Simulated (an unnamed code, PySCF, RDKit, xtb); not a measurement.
**C4H9FGeS: which of the isomers drawn lies lowest?**

A sample of isomers of C4H9FGeS is drawn. Aim: find which of them has the lowest free energy at 298.15 K, then its properties. The sample is small against all isomers, and the most stable one of this formula need not be in it.

Plan: many cheap relaxations first (GFN2-xTB), then density-functional screening, relaxation at PBE-D3(BJ)/def2-SVP, vibrations (at GFN2-xTB) and a final energy. The numbers are computed, not measured.

**1. Possible bonding patterns**

Isomers were taken from a list of plausible structures; this is a sample, not all of them. That gives 4 candidates.

```csv
label,SMILES,spin
c056,F/C=C\SC[CH2][GeH3],singlet
c736,FCS[C@@H]1C[CH2][GeH2]1,singlet
c810,[CH3][GeH2][C@]1(F)CCS1,singlet
c851,CS[C@H]1[CH2][Ge@H]([F])[CH2]1,singlet
```

Candidates are built by distance geometry, with a force field where one applies, in up to four conformers (letters a to d).

**2. First filter: tight binding**

All 13 starts are relaxed the same way. One of them, c851b (taken from a list of plausible isomers, embedded by distance geometry and UFF), in full:

The input, start.xyz:

```xyz
16
c851b
C     -1.341438    -2.247612     0.282253
C     -2.032309     0.022652    -1.296242
C     -1.157414     0.950656    -0.352274
C     -0.870463    -0.334784    -2.189217
F      0.999880     1.994116    -2.221770
Ge     0.524411     0.659622    -1.257607
S     -2.811297    -1.318771    -0.358366
H     -0.559889    -1.558858     0.685370
H     -0.944076    -2.892963    -0.468284
H     -1.677660    -2.867940     1.140863
H     -2.754557     0.653764    -1.803007
H     -1.461062     2.026977    -0.472907
H     -1.104249     0.638631     0.734008
H      1.563105    -0.179876    -0.528619
H     -1.022207    -0.005133    -3.233337
H     -0.649438    -1.461607    -2.200885
```

Run with:

```bash
$ xtb start.xyz --gfn 2 --opt
```

Standard output, shortened:

```text
* xtb version 6.7.1
[...]
          :  # basis functions                  49          :
[...]
          :  # electrons                        42          :
[...]
          :  Hamiltonian                  GFN2-xTB          :
[...]
          :  net charge                          0          :
          :  unpaired electrons                  0          :
[...]
   *** convergence criteria satisfied after 12 iterations ***
[...]
   *** GEOMETRY OPTIMIZATION CONVERGED AFTER 24 ITERATIONS ***
[...]
   *** convergence criteria satisfied after 3 iterations ***
[...]
         ::                     SUMMARY                     ::
         :::::::::::::::::::::::::::::::::::::::::::::::::::::
         :: total energy             -23.061523754246 Eh    ::
         :: gradient norm              0.000574835876 Eh/a0 ::
         :: HOMO-LUMO gap              4.271811350276 eV    ::
         ::.................................................::
         :: SCC energy               -23.255297375983 Eh    ::
         :: -> isotropic ES            0.012896251955 Eh    ::
         :: -> anisotropic ES          0.001495206304 Eh    ::
         :: -> anisotropic XC          0.010932575851 Eh    ::
         :: -> dispersion             -0.012748972997 Eh    ::
         :: repulsion energy           0.193773621736 Eh    ::
         :: add. restraining           0.000000000000 Eh    ::
         :: total charge              -0.000000000000 e     ::
         :::::::::::::::::::::::::::::::::::::::::::::::::::::
[...]
        21        2.0000           -0.3635265              -9.8921 (HOMO)
        22                         -0.2065403              -5.6202 (LUMO)
[...]
     #   Z          covCN         q      C6AA      α(0)
     1   6          3.744    -0.051    21.559     6.624
     2   6          4.195     0.030    19.978     6.348
     3   6          3.736    -0.109    22.677     6.796
     4   6          3.736    -0.109    22.676     6.796
     5   9          0.714    -0.279    12.099     4.107
     6  32          3.757     0.283   165.853    23.117
     7  16          1.983    -0.222   150.520    20.649
     8   1          0.925     0.052     2.301     2.372
     9   1          0.925     0.051     2.305     2.374
    10   1          0.925     0.064     2.154     2.295
    11   1          0.925     0.045     2.389     2.417
    12   1          0.925     0.058     2.222     2.331
    13   1          0.925     0.048     2.350     2.397
    14   1          0.930     0.035     2.521     2.483
[...]
     #   Z sym  total        # sym  WBO       # sym  WBO       # sym  WBO
 ---------------------------------------------------------------------------
     1   6      3.983 --     7      1.015    10      0.978     9      0.975
                             8      0.974
     2   6      3.978 --     4      1.004     3      1.004     7      0.984
                            11      0.965
     3   6      3.988 --     2      1.004    13      0.969    12      0.954
                             6      0.831
     4   6      3.988 --     2      1.004    16      0.969    15      0.954
                             6      0.831
     5   9      1.213 --     6      1.073
     6  32      3.606 --     5      1.073     4      0.831     3      0.831
                            14      0.761
     7  16      2.085 --     1      1.015     2      0.984
     8   1      0.997 --     1      0.974
[...]
molecular dipole:
                 x           y           z       tot (Debye)
 q only:        0.169      -0.545       0.403
   full:        0.062      -0.543       0.385       1.700
molecular quadrupole (traceless):
[...]
          | TOTAL ENERGY              -23.061523754246 Eh   |
          | GRADIENT NORM               0.000574835876 Eh/α |
          | HOMO-LUMO GAP               4.271811350276 eV   |
           -------------------------------------------------
[...]
```

**3. The minima found**

13 of the 13 relaxations converged. 13 distinct structures remain:

```
label  start                    SMILES after     spin  energy (kcal/mol)
c851b  drawn  CS[C@H]1[CH2][Ge@H]([F])[CH2]1  singlet                0.0
c851a  drawn  CS[C@H]1[CH2][Ge@H]([F])[CH2]1  singlet                1.1
c810c  drawn         [CH3][GeH2][C@]1(F)CCS1  singlet               20.1
c810a  drawn         [CH3][GeH2][C@]1(F)CCS1  singlet               20.7
c810b  drawn         [CH3][GeH2][C@]1(F)CCS1  singlet               20.8
c736d  drawn         FCS[C@@H]1C[CH2][GeH2]1  singlet               32.8
c056b  drawn             F/C=C\SC[CH2][GeH3]  singlet               34.2
c736a  drawn         FCS[C@@H]1C[CH2][GeH2]1  singlet               35.3
c056d  drawn             F/C=C\SC[CH2][GeH3]  singlet               35.4
c736b  drawn         FCS[C@@H]1C[CH2][GeH2]1  singlet               35.5
c736c  drawn         FCS[C@@H]1C[CH2][GeH2]1  singlet               35.6
c056c  drawn             F/C=C\SC[CH2][GeH3]  singlet               36.6
c056a  drawn             F/C=C\SC[CH2][GeH3]  singlet               41.0
```

**4. Screening with a density functional**

A choice of the minima (the low ones first, few conformers of a pattern, up to a cap) and the lowest that fell apart get a single point at r2SCAN-D4/def2-SVP on the tight-binding geometry, and one at HF/STO-3G for comparison. The lowest singlets are also tried as triplets at the same geometry (label ending in t). The first, c851b:

The input, input.yaml:

```yaml
basis:
  gaussian:
    orbitals: def2-SVP
crystal:
  periodic: [false, false, false]
  atoms:
    - symbol: C
      position_ang: [-1.181694, -2.143904, 0.357118]
    - symbol: C
      position_ang: [-2.015979, 0.030652, -1.255771]
    - symbol: C
      position_ang: [-1.239258, 1.007881, -0.356289]
    - symbol: C
      position_ang: [-0.991854, -0.373137, -2.330262]
    - symbol: F
      position_ang: [1.376667, 1.664030, -1.976697]
    - symbol: Ge
      position_ang: [0.476781, 0.364518, -1.176867]
    - symbol: S
      position_ang: [-2.682583, -1.399293, -0.337865]
    - symbol: H
      position_ang: [-0.675520, -1.435071, 1.008914]
    - symbol: H
      position_ang: [-0.521518, -2.478377, -0.439977]
    - symbol: H
      position_ang: [-1.515474, -2.998246, 0.937205]
    - symbol: H
      position_ang: [-2.918849, 0.473576, -1.678556]
    - symbol: H
      position_ang: [-1.438415, 2.041172, -0.641075]
    - symbol: H
      position_ang: [-1.452010, 0.901380, 0.704194]
    - symbol: H
      position_ang: [1.631659, -0.385986, -0.506923]
    - symbol: H
      position_ang: [-1.113477, 0.230591, -3.229976]
    - symbol: H
      position_ang: [-1.037137, -1.420911, -2.617194]
hamiltonian:
  xc: {name: r2SCAN}
  dispersion: d4
scf:
  lower_state_search: "off"
```

Run with:

```bash
$ dft run input.yaml --threads 4 --pin off --max-ram 7830MiB --events-out events.jsonl --progress --plain --runs-dir runs
```

Standard output, shortened:

```text
Warning: RAYON_NUM_THREADS=4 ignored (pool sized by the plan → 4); use --threads N
Functional definition: r2SCAN
  name "r2SCAN"
[...]
1858 factors; their error is unknown
[...]
mean field -74345.15795736 eV, -2732.1341619749 hartree, gradient 5.7e-6 eV, S^2 0.000000; 0 other end points of the search recorded, 0 dependent functions left out
reference -74345.15796854 eV, -2732.1341623860 hartree; 45, 45 occupied and 120, 120 virtual orbitals, 1858 factors
Total energy: -74345.27529335 eV, -2732.1384739931 hartree
Checks for a lower state left out: stability, starts, cluster_reference, orbital_swaps, neighbouring_geometries, increment
```

Wall time 2.8 s (4 threads of Arm Neoverse V1, shared host); peak memory 0.26 GiB.

Relative energies in kcal/mol, each column from its lowest structure that stays in one piece:

```csv
label,SMILES,spin,GFN2-xTB,HF/STO-3G,r2SCAN-D4/def2-SVP
c851b,CS[C@H]1[CH2][Ge@H]([F])[CH2]1,singlet,0.0,10.7,0.0
c851a,CS[C@H]1[CH2][Ge@H]([F])[CH2]1,singlet,1.1,7.8,0.0
c810c,[CH3][GeH2][C@]1(F)CCS1,singlet,20.1,0.5,22.0
c810a,[CH3][GeH2][C@]1(F)CCS1,singlet,20.7,0.0,22.6
c851bt,CS[C@H]1[CH2][Ge@H]([F])[CH2]1,triplet,–,–,120.2
c810ct,[CH3][GeH2][C@]1(F)CCS1,triplet,–,–,121.2
```

**5. Refinement at PBE-D3(BJ)/def2-SVP**

3 candidates are relaxed at PBE-D3(BJ)/def2-SVP (chosen among the lowest in one piece, one conformer a pattern, with other spins of them); 1 did not finish. The first, c851b:

The input, input.yaml:

```yaml
crystal:
  periodic: [false, false, false]
  atoms:
    - {symbol: C, position_ang: [-1.181694, -2.143904, 0.357118]}
    - {symbol: C, position_ang: [-2.015979, 0.030652, -1.255771]}
    - {symbol: C, position_ang: [-1.239258, 1.007881, -0.356289]}
    - {symbol: C, position_ang: [-0.991854, -0.373137, -2.330262]}
    - {symbol: F, position_ang: [1.376667, 1.664030, -1.976697]}
    - {symbol: Ge, position_ang: [0.476781, 0.364518, -1.176867]}
    - {symbol: S, position_ang: [-2.682583, -1.399293, -0.337865]}
    - {symbol: H, position_ang: [-0.675520, -1.435071, 1.008914]}
    - {symbol: H, position_ang: [-0.521518, -2.478377, -0.439977]}
    - {symbol: H, position_ang: [-1.515474, -2.998246, 0.937205]}
    - {symbol: H, position_ang: [-2.918849, 0.473576, -1.678556]}
    - {symbol: H, position_ang: [-1.438415, 2.041172, -0.641075]}
    - {symbol: H, position_ang: [-1.452010, 0.901380, 0.704194]}
    - {symbol: H, position_ang: [1.631659, -0.385986, -0.506923]}
    - {symbol: H, position_ang: [-1.113477, 0.230591, -3.229976]}
    - {symbol: H, position_ang: [-1.037137, -1.420911, -2.617194]}
basis:
  gaussian:
    orbitals: def2-SVP
total_charge: 0
hamiltonian:
  xc: pbe
  dispersion: d3bj
scf:
  lower_state_search: "off"
relax:
  f_tol: 0.006
```

Run with:

```bash
$ dft run input.yaml --threads 4 --pin off --max-ram 7830MiB --events-out events.jsonl --progress --plain --runs-dir runs
```

Standard output, shortened:

```text
Warning: RAYON_NUM_THREADS=4 ignored (pool sized by the plan → 4); use --threads N
[...]
Functional definition: PBE
  name "PBE"
[...]
1858 factors; their error is unknown
[...]
mean field -74327.98018480 eV, -2731.5028904767 hartree, gradient 7.0e-6 eV, S^2 0.000000; 0 other end points of the search recorded, 0 dependent functions left out
[...]
reference -74327.98022480 eV, -2731.5028919471 hartree; 45, 45 occupied and 120, 120 virtual orbitals, 1858 factors
relax step   1: F+E_penalty+E_count = -74328.45025926 eV  Δ(F+E_penalty+E_count) = +0.000e0 eV  max|allowed force component| = 6.920e-1 eV/Å  Δτ_max = 0.0000 Å  (22 SCF iters, accepted)
[...]
relax step   6: F+E_penalty+E_count = -74328.58559932 eV  Δ(F+E_penalty+E_count) = -8.133e-5 eV  max|allowed force component| = 9.082e-3 eV/Å  Δτ_max = 0.0091 Å  (22 SCF iters, accepted)
[...]
Atom 7 at    -0.674229    -1.483154     1.077205 Å, force     0.000190     0.000292     0.000365 eV/Å
Atom 8 at    -0.492521    -2.516902    -0.404472 Å, force     0.000346    -0.000125    -0.000275 eV/Å
Atom 9 at    -1.537091    -3.048865     0.951145 Å, force    -0.000269    -0.000557     0.000500 eV/Å
Atom 10 at    -2.938291     0.465202    -1.673807 Å, force    -0.001083     0.000463    -0.000428 eV/Å
Atom 11 at    -1.412071     2.080025    -0.668853 Å, force    -0.000161     0.000511    -0.000018 eV/Å
Atom 12 at    -1.393421     0.951923     0.732957 Å, force     0.000108     0.000559     0.000615 eV/Å
Atom 13 at     1.534800    -0.437296    -0.491143 Å, force     0.000396     0.000244    -0.000160 eV/Å
Atom 14 at    -1.092526     0.273701    -3.255894 Å, force    -0.000083     0.000042    -0.000562 eV/Å
Atom 15 at    -0.973484    -1.423066    -2.668727 Å, force     0.000287    -0.000444    -0.000537 eV/Å
Dipole moment:    -0.043498    -0.215193     0.144685 e Å
Checks for a lower state left out: stability, starts, cluster_reference, orbital_swaps, neighbouring_geometries, increment
```

Run time: 14 s. Hardware: 4 threads of Arm Neoverse V1, shared host; peak memory 0.25 GiB.

Energy change by step (eV): 0.0000, -0.1227, -0.1335, -0.1350, -0.1353, -0.1353, -0.1354.

After the run. Bond lengths: C2–C3 1.565 Å, C2–C4 1.565 Å, C3–Ge6 1.982 Å, C4–Ge6 1.982 Å, F5–Ge6 1.771 Å, C1–S7 1.821 Å, C2–S7 1.835 Å, C1–H8 1.109 Å, C1–H9 1.109 Å, C1–H10 1.107 Å, C2–H11 1.111 Å, C3–H12 1.110 Å, C3–H13 1.106 Å, Ge6–H14 1.554 Å, C4–H15 1.110 Å, C4–H16 1.106 Å. Some angles: C2–C3–Ge6 88.7°, C3–C2–C4 102.9°, C3–C2–S7 114.3°, C4–C2–S7 114.3°, C2–C4–Ge6 88.7°, C3–Ge6–C4 76.3°, C3–Ge6–F5 113.1°, C4–Ge6–F5 113.0°, C1–S7–C2 101.9°, C2–C3–H12 111.6°.

**6. Ranking at PBE-D3(BJ)/def2-SVP**

| label | spin | r2SCAN-D4/def2-SVP (kcal/mol) | PBE-D3(BJ)/def2-SVP, relaxed (kcal/mol) | time |
| --- | --- | --- | --- | --- |
| c851b | singlet | 0.0 | 0.0 | 14 s |
| c810c | singlet | 22.0 | 21.6 | 20 s |

c851b: Bond lengths: C2–C3 1.565 Å, C2–C4 1.565 Å, C3–Ge6 1.982 Å, C4–Ge6 1.982 Å, F5–Ge6 1.771 Å, C1–S7 1.821 Å, C2–S7 1.835 Å, C1–H8 1.109 Å, C1–H9 1.109 Å, C1–H10 1.107 Å, C2–H11 1.111 Å, C3–H12 1.110 Å, C3–H13 1.106 Å, Ge6–H14 1.554 Å, C4–H15 1.110 Å, C4–H16 1.106 Å. Some angles: C2–C3–Ge6 88.7°, C3–C2–C4 102.9°, C3–C2–S7 114.3°, C4–C2–S7 114.3°, C2–C4–Ge6 88.7°, C3–Ge6–C4 76.3°, C3–Ge6–F5 113.1°, C4–Ge6–F5 113.0°, C1–S7–C2 101.9°, C2–C3–H12 111.6°.

c810c: Bond lengths: C2–C3 1.536 Å, C3–C4 1.540 Å, C2–F5 1.387 Å, C1–Ge6 1.959 Å, C2–Ge6 1.997 Å, C2–S7 1.875 Å, C4–S7 1.855 Å, C1–H8 1.107 Å, C1–H9 1.107 Å, C1–H10 1.107 Å, Ge6–H11 1.557 Å, Ge6–H12 1.555 Å, C3–H13 1.109 Å, C3–H14 1.111 Å, C4–H15 1.108 Å, C4–H16 1.107 Å. Some angles: C2–C3–C4 96.2°, C3–C2–F5 113.4°, C3–C2–Ge6 118.5°, C3–C2–S7 91.2°, F5–C2–Ge6 108.1°, F5–C2–S7 114.3°, Ge6–C2–S7 110.6°, C3–C4–S7 91.9°, C1–Ge6–C2 107.9°, C2–S7–C4 75.7°.

**7. Vibrations and thermal terms**

The lowest few in one piece go on as finalists. In this search the thermal terms come from GFN2-xTB at its own nearest minimum. The first, c851b:

The input, start.xyz:

```xyz
16
c851b
C     -1.197199    -2.165766     0.376718
C     -2.016302     0.016253    -1.246467
C     -1.224571     1.031789    -0.357215
C     -0.977965    -0.362672    -2.354236
F      1.346854     1.708755    -2.013093
Ge     0.449646     0.407409    -1.215057
S     -2.700288    -1.418460    -0.329082
H     -0.674229    -1.483154     1.077205
H     -0.492521    -2.516902    -0.404472
H     -1.537091    -3.048865     0.951145
H     -2.938291     0.465202    -1.673807
H     -1.412071     2.080025    -0.668853
H     -1.393421     0.951923     0.732957
H      1.534800    -0.437296    -0.491143
H     -1.092526     0.273701    -3.255894
H     -0.973484    -1.423066    -2.668727
```

Run with:

```bash
$ xtb start.xyz --gfn 2 --ohess tight
```

Standard output, shortened:

```text
* xtb version 6.7.1
[...]
          :  # basis functions                  49          :
[...]
          :  # electrons                        42          :
[...]
          :  Hamiltonian                  GFN2-xTB          :
[...]
          :  net charge                          0          :
          :  unpaired electrons                  0          :
[...]
   *** convergence criteria satisfied after 12 iterations ***
[...]
   *** GEOMETRY OPTIMIZATION CONVERGED AFTER 7 ITERATIONS ***
[...]
   *** convergence criteria satisfied after 3 iterations ***
[...]
         ::                     SUMMARY                     ::
         :::::::::::::::::::::::::::::::::::::::::::::::::::::
         :: total energy             -23.061527224591 Eh    ::
         :: gradient norm              0.000164361035 Eh/a0 ::
         :: HOMO-LUMO gap              4.274122608896 eV    ::
         ::.................................................::
         :: SCC energy               -23.255472605219 Eh    ::
         :: -> isotropic ES            0.012858456220 Eh    ::
         :: -> anisotropic ES          0.001487150811 Eh    ::
         :: -> anisotropic XC          0.010922171762 Eh    ::
         :: -> dispersion             -0.012749654795 Eh    ::
         :: repulsion energy           0.193945380628 Eh    ::
         :: add. restraining           0.000000000000 Eh    ::
         :: total charge              -0.000000000000 e     ::
         :::::::::::::::::::::::::::::::::::::::::::::::::::::
[...]
        21        2.0000           -0.3635084              -9.8916 (HOMO)
        22                         -0.2064373              -5.6174 (LUMO)
[...]
molecular dipole:
                 x           y           z       tot (Debye)
 q only:        0.168      -0.543       0.400
   full:        0.061      -0.538       0.383       1.687
molecular quadrupole (traceless):
[...]
          | TOTAL ENERGY              -23.061527224592 Eh   |
          | TOTAL ENTHALPY            -22.934834872348 Eh   |
          | TOTAL FREE ENERGY         -22.980778093927 Eh   |
          | GRADIENT NORM               0.000164354943 Eh/α |
[...]
```

**8. Thermal terms of the finalists**

As xtb prints them, at 298.15 K, with its own treatment of low modes:

| label | SMILES | spin | lowest mode (cm⁻¹) | zero-point (kcal/mol) | G − E (kcal/mol) |
| --- | --- | --- | --- | --- | --- |
| c851b | CS[C@H]1[CH2][Ge@H]([F])[CH2]1 | singlet | 78 | 72.8 | 50.7 |
| c810c | [CH3][GeH2][C@]1(F)CCS1 | singlet | 40 | 71.7 | 49.1 |

**9. Last filter: a higher level**

Single points at CCSD(T)/def2-SVP + MP2/def2-TZVPP - MP2/def2-SVP on the refined geometries decide the order.

c851b, CCSD(T)/def2-SVP:

The input, input.yaml:

```yaml
crystal:
  periodic: [false, false, false]
  atoms:
    - {symbol: C, position_ang: [-1.197199, -2.165766, 0.376718]}
    - {symbol: C, position_ang: [-2.016302, 0.016253, -1.246467]}
    - {symbol: C, position_ang: [-1.224571, 1.031789, -0.357215]}
    - {symbol: C, position_ang: [-0.977965, -0.362672, -2.354236]}
    - {symbol: F, position_ang: [1.346854, 1.708755, -2.013093]}
    - {symbol: Ge, position_ang: [0.449646, 0.407409, -1.215057]}
    - {symbol: S, position_ang: [-2.700288, -1.418460, -0.329082]}
    - {symbol: H, position_ang: [-0.674229, -1.483154, 1.077205]}
    - {symbol: H, position_ang: [-0.492521, -2.516902, -0.404472]}
    - {symbol: H, position_ang: [-1.537091, -3.048865, 0.951145]}
    - {symbol: H, position_ang: [-2.938291, 0.465202, -1.673807]}
    - {symbol: H, position_ang: [-1.412071, 2.080025, -0.668853]}
    - {symbol: H, position_ang: [-1.393421, 0.951923, 0.732957]}
    - {symbol: H, position_ang: [1.534800, -0.437296, -0.491143]}
    - {symbol: H, position_ang: [-1.092526, 0.273701, -3.255894]}
    - {symbol: H, position_ang: [-0.973484, -1.423066, -2.668727]}
basis:
  gaussian:
    orbitals: def2-SVP
correlation:
  method: ccsd_t
  frozen_orbitals: {C: 1, S: 5, H: 0, F: 1, Ge: 9}
total_charge: 0
```

Run with:

```bash
$ dft run input.yaml --threads 4 --pin off --max-ram 7830MiB --events-out events.jsonl --progress --plain --runs-dir runs
```

Standard output, shortened:

```text
Warning: RAYON_NUM_THREADS=4 ignored (pool sized by the plan → 4); use --threads N
Functional definition: HF
  name "HF"
[...]
1657 factors; integrals over basis functions are off by at most 1.2e-3 eV
[...]
mean field -74245.15055700 eV, -2728.4589577993 hartree, gradient 1.2e-6 eV, S^2 0.000000; 0 other end points of the search recorded, 0 dependent functions left out
19 core orbitals not correlated: weight in the atoms' cores, before any rotation towards them, 1.000 or more for the frozen orbitals, at most 0.000 for the correlated occupied ones
reference -74245.15055700 eV, -2728.4589577993 hartree; 26, 26 occupied and 120, 120 virtual orbitals, 1657 factors
second order -30.32436378 eV of doubles, -0.00000000 eV of singles
cycle   1  -30.90995814 eV  change   -5.9e-1 eV  update   1.3e-1
[...]
cycle   8  -31.91162064 eV  change    3.7e-5 eV  update   4.7e-5
perturbative correction -0.99390327 eV, -0.0365252716 hartree
Total energy: -74278.05608092 eV, -2729.6682134990 hartree
```

Run time: 74 s. Hardware: 4 threads of Arm Neoverse V1, shared host; peak memory 1.8 GiB.

[end of part 1 of 2]
